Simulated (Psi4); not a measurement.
# InCNClF (SMILES N#[C][In]([F])[Cl]) at HF/3-21G

What is the vertical singlet–triplet gap of InCNClF at HF/3-21G? 

Program for the calculation: Psi4 1.11.

2 further runs of the same task are left out: 2 set aside as unsound or not needed.

## 1. The system as given

The species is InCNClF (5 atoms), meant as a singlet with charge 0. SMILES: `N#[C][In]([F])[Cl]`. The coordinates come from a PBE0-D4/def2-TZVP relaxation.

Bond lengths: N1–C2 1.152 Å, C2–In3 2.082 Å, In3–F4 1.924 Å, In3–Cl5 2.280 Å. Angles: N1–C2–In3 178.9°, C2–In3–F4 118.2°, C2–In3–Cl5 125.8°, F4–In3–Cl5 115.9°.

## 2. Energy and gradient at HF/3-21G

calc.inp reads:

```
memory 2200 mb

molecule geom {
  N     -1.392600     1.451400     1.648800
  C     -0.781900     0.784400     0.934900
  In     0.330400    -0.389600    -0.376400
  F      0.434400    -2.280900    -0.039700
  Cl     1.459700     0.361000    -2.209100
  units angstrom
  symmetry c1
  no_reorient
  no_com
}

set globals {
  puream        true
  e_convergence 1e-09
  d_convergence 1e-08
  scf_type      pk
}

energy_value = gradient("hf/3-21G")
print_variables()
```

Launch:

```bash
$ psi4 calc.inp calc.out -n 1
```

calc.out:

```text
Psi4 1.11 release

gradient() will perform analytic gradient computation.

   => Loading Basis Set <=

    Name: 3-21G
    Role: ORBITAL
    Keyword: BASIS

         ---------------------------------------------------------
                                   SCF
                              RHF Reference
                        1 Threads,   2098 MiB Core
         ---------------------------------------------------------

  ==> Geometry <==

    Molecular point group: c1
    Full point group: C1

    Geometry (in Angstrom), charge = 0, multiplicity = 1:

       Center              X                  Y                   Z               Mass
    ------------   -----------------  -----------------  -----------------  -----------------
         N           -1.392600000000     1.451400000000     1.648800000000    14.003074004430
         C           -0.781900000000     0.784400000000     0.934900000000    12.000000000000
         IN           0.330400000000    -0.389600000000    -0.376400000000   114.903878776000
         F            0.434400000000    -2.280900000000    -0.039700000000    18.998403162730
         CL           1.459700000000     0.361000000000    -2.209100000000    34.968852682000

  Running in c1 symmetry.

  Rotational constants: A =      0.11551  B =      0.04526  C =      0.03252 [cm^-1]
  Rotational constants: A =   3463.02331  B =   1356.96944  C =    974.94385 [MHz]
  Nuclear repulsion =  529.912671080128803

  Charge       = 0
  Multiplicity = 1
  Electrons    = 88
  Nalpha       = 44
  Nbeta        = 44

  ==> Algorithm <==

  SCF Algorithm Type is PK.
  DIIS enabled.
  MOM disabled.
  Fractional occupation disabled.
  Guess Type is SAD.
  Energy threshold   = 1.00e-09
  Density threshold  = 1.00e-08
  Integral threshold = 1.00e-12

  ==> Primary Basis <==

  Basis Set: 3-21G
    Blend: 3-21G
    Number of shells: 35
    Number of basis functions: 71
    Number of Cartesian functions: 73
    Spherical Harmonics?: true
    Max angular momentum: 2

  ==> Integral Setup <==

  Using in-core PK algorithm.
   Calculation information:
      Number of atoms:                   5
      Number of AO shells:              35
      Number of primitives:             75
      Number of atomic orbitals:        73
      Number of basis functions:        71

      Integral cutoff                 1.00e-12
      Number of threads:                 1

  Performing in-core PK
  Using 6535692 doubles for integral storage.
  We computed 128363 shell quartets total.
  Whereas there are 198765 unique shell quartets.

  ==> DiskJK: Disk-Based J/K Matrices <==

    J tasked:                  Yes
    K tasked:                  Yes
    wK tasked:                  No
    Memory [MiB]:             1573
    Schwarz Cutoff:          1E-12

  Minimum eigenvalue in the overlap matrix is 1.1841217738E-02.
  Reciprocal condition number of the overlap matrix is 3.4824675984E-03.
    Using symmetric orthogonalization.

  ==> Pre-Iterations <==

  SCF Guess: Superposition of Atomic Densities via on-the-fly atomic UHF (no occupation information).

   -------------------------
    Irrep   Nso     Nmo
   -------------------------
     A         71      71
   -------------------------
    Total      71      71
   -------------------------

  ==> Iterations <==

                        Total Energy        Delta E     RMS |[F,P]|

   @RHF iter SAD: -6358.47443645165185   -6.35847e+03   0.00000e+00
   @RHF iter   1: -6362.59371508954519   -4.11928e+00   9.04257e-03 DIIS/ADIIS
   @RHF iter   2: -6362.81158331807183   -2.17868e-01   3.93722e-03 DIIS/ADIIS
   @RHF iter   3: -6362.83706214340600   -2.54788e-02   1.70851e-03 DIIS/ADIIS
   @RHF iter   4: -6362.84405278313170   -6.99064e-03   4.55384e-04 DIIS/ADIIS
   @RHF iter   5: -6362.84458387938957   -5.31096e-04   1.07157e-04 DIIS/ADIIS
   @RHF iter   6: -6362.84463669918478   -5.28198e-05   3.37179e-05 DIIS
   @RHF iter   7: -6362.84464074752123   -4.04834e-06   1.03191e-05 DIIS
   @RHF iter   8: -6362.84464121134442   -4.63823e-07   2.00735e-06 DIIS
   @RHF iter   9: -6362.84464124250371   -3.11593e-08   9.22449e-07 DIIS
   @RHF iter  10: -6362.84464125297382   -1.04701e-08   4.14395e-07 DIIS
   @RHF iter  11: -6362.84464125600971   -3.03589e-09   1.51963e-07 DIIS
   @RHF iter  12: -6362.84464125643262   -4.22915e-10   3.73143e-08 DIIS
   @RHF iter  13: -6362.84464125645081   -1.81899e-11   8.16316e-09 DIIS
  Energy and wave function converged.

  ==> Post-Iterations <==

    Orbital Energies [Eh]
    ---------------------

    Doubly Occupied:

       1A   -991.822362     2A   -148.789596     3A   -138.222009
       4A   -138.220813     5A   -138.220539     6A   -104.116520
       7A    -29.668604     8A    -26.094018     9A    -25.211856
      10A    -25.207142    11A    -25.206011    12A    -17.613061
      13A    -17.611610    14A    -17.610819    15A    -17.608568
      16A    -17.607872    17A    -15.541863    18A    -11.229042
      19A    -10.510074    20A     -7.973072    21A     -7.969870
      22A     -7.969659    23A     -5.111357    24A     -3.584673
      25A     -3.581284    26A     -3.576343    27A     -1.498962
      28A     -1.268262    29A     -1.227276    30A     -1.211523
      31A     -1.210862    32A     -1.206692    33A     -1.197498
      34A     -1.085653    35A     -0.696666    36A     -0.602460
      37A     -0.583087    38A     -0.578390    39A     -0.554977
      40A     -0.516981    41A     -0.504813    42A     -0.498542
      43A     -0.487353    44A     -0.483070

    Virtual:

      45A      0.009015    46A      0.034292    47A      0.099267
      48A      0.157987    49A      0.202530    50A      0.220157
      51A      0.244855    52A      0.277005    53A      0.368230
      54A      0.406024    55A      0.741302    56A      0.771070
      57A      0.804973    58A      0.838469    59A      0.910916
      60A      0.986143    61A      1.049622    62A      1.173817
      63A      1.454423    64A      1.454737    65A      1.464438
      66A      1.613933    67A      2.280047    68A      2.346826
      69A      2.459571    70A      2.973612    71A      3.640596

    Final Occupation by Irrep:
              A
    DOCC [    44 ]
    NA   [    44 ]
    NB   [    44 ]

  @RHF Final Energy: -6362.84464125645081

   => Energetics <=

    Nuclear Repulsion Energy =            529.9126710801288027
    One-Electron Energy =               -9842.9312225239027612
    Two-Electron Energy =                2950.1739101873231448
    Total Energy =                      -6362.8446412564517232

Computation Completed

Properties will be evaluated at   0.000000,   0.000000,   0.000000 [a0]

Properties computed using the SCF density matrix

 Multipole Moments:

 ------------------------------------------------------------------------------------
     Multipole            Electronic (a.u.)      Nuclear  (a.u.)        Total (a.u.)
 ------------------------------------------------------------------------------------

 L = 1.  Multiply by 2.5417464519 to convert [e a0] to [Debye]
 Dipole X            :        -57.5399444           57.5884588            0.0485145
 Dipole Y            :         35.0816791          -35.1778187           -0.0961396
 Dipole Z            :         74.0410076          -74.0859569           -0.0449492
 Magnitude           :                                                    0.1166915

 ------------------------------------------------------------------------------------

	total time  =          1 seconds =       0.02 minutes

         ------------------------------------------------------------
                                   SCF GRAD
         ------------------------------------------------------------

  ==> Geometry <==

    Molecular point group: c1
    Full point group: C1

    Geometry (in Angstrom), charge = 0, multiplicity = 1:

       Center              X                  Y                   Z               Mass
    ------------   -----------------  -----------------  -----------------  -----------------
         N           -1.392600000000     1.451400000000     1.648800000000    14.003074004430
         C           -0.781900000000     0.784400000000     0.934900000000    12.000000000000
         IN           0.330400000000    -0.389600000000    -0.376400000000   114.903878776000
         F            0.434400000000    -2.280900000000    -0.039700000000    18.998403162730
         CL           1.459700000000     0.361000000000    -2.209100000000    34.968852682000

  Nuclear repulsion =  529.912671080128803

  ==> Basis Set <==

  Basis Set: 3-21G
    Blend: 3-21G
    Number of shells: 35
    Number of basis functions: 71
    Number of Cartesian functions: 73
    Spherical Harmonics?: true
    Max angular momentum: 2

  ==> DirectJKGrad: Integral-Direct SCF Gradients <==

    Gradient:                    1
    J tasked:                  Yes
    K tasked:                  Yes
    wK tasked:                  No
    Integrals threads:           1
    Schwarz Cutoff:          1E-12

  -Total Gradient:
     Atom            X                  Y                   Z
    ------   -----------------  -----------------  -----------------
       1       -0.011251384690     0.013038713124     0.012951077419
       2        0.013909161512    -0.017082959990    -0.015763342210
       3        0.013238941273     0.030941607893    -0.027191095486
       4        0.000912378737    -0.014739639082     0.002473068306
       5       -0.016809096790    -0.012157722022     0.027530291659

	total time  =          1 seconds =       0.02 minutes

  Variable Map:
  ----------------------------------------------------------------------------
  "CURRENT ENERGY"           =>   -6362.844641256451
  "CURRENT REFERENCE ENERGY" =>   -6362.844641256451
  "DD SOLVATION ENERGY"      =>       0.000000000000
  "HF KINETIC ENERGY"        =>    6374.098958115461
  "HF POTENTIAL ENERGY"      =>  -12736.943599371913
  "HF TOTAL ENERGY"          =>   -6362.844641256452
  "HF VIRIAL RATIO"          =>       1.998234367409
  "NUCLEAR REPULSION ENERGY" =>     529.912671080129
  "ONE-ELECTRON ENERGY"      =>   -9842.931222523903
  "PCM POLARIZATION ENERGY"  =>       0.000000000000
  "PE ENERGY"                =>       0.000000000000
  "SCF ITERATION ENERGY"     =>   -6362.844641256451
  "SCF ITERATIONS"           =>      13.000000000000
  "SCF TOTAL ENERGY"         =>   -6362.844641256451
  "TWO-ELECTRON ENERGY"      =>    2950.173910187323

  Array Variable Map:
  ----------------------------------------------------------------------------
  "CURRENT DIPOLE"           =>       0.048514454875 ... -0.044949209384 1 by 3
  "CURRENT GRADIENT"         =>      -0.011251384690 ... 0.027530291659 5 by 3
  "HF TOTAL GRADIENT"        =>      -0.011251384690 ... 0.027530291659 5 by 3
  "SCF DIPOLE"               =>       0.048514454875 ... -0.044949209384 1 by 3
  "SCF TOTAL ENERGIES"       =>   -6358.474436451652 ... -6362.844641256451 1 by 14
  "SCF TOTAL GRADIENT"       =>      -0.011251384690 ... 0.027530291659 5 by 3

    Psi4 run time: 0:00:01.89
```

Run time: 2.7 s. Hardware: 1 thread of Intel Xeon 6975P-C (Granite Rapids), shared host; peak memory 0.23 GiB.

[end of part 1 of 2]
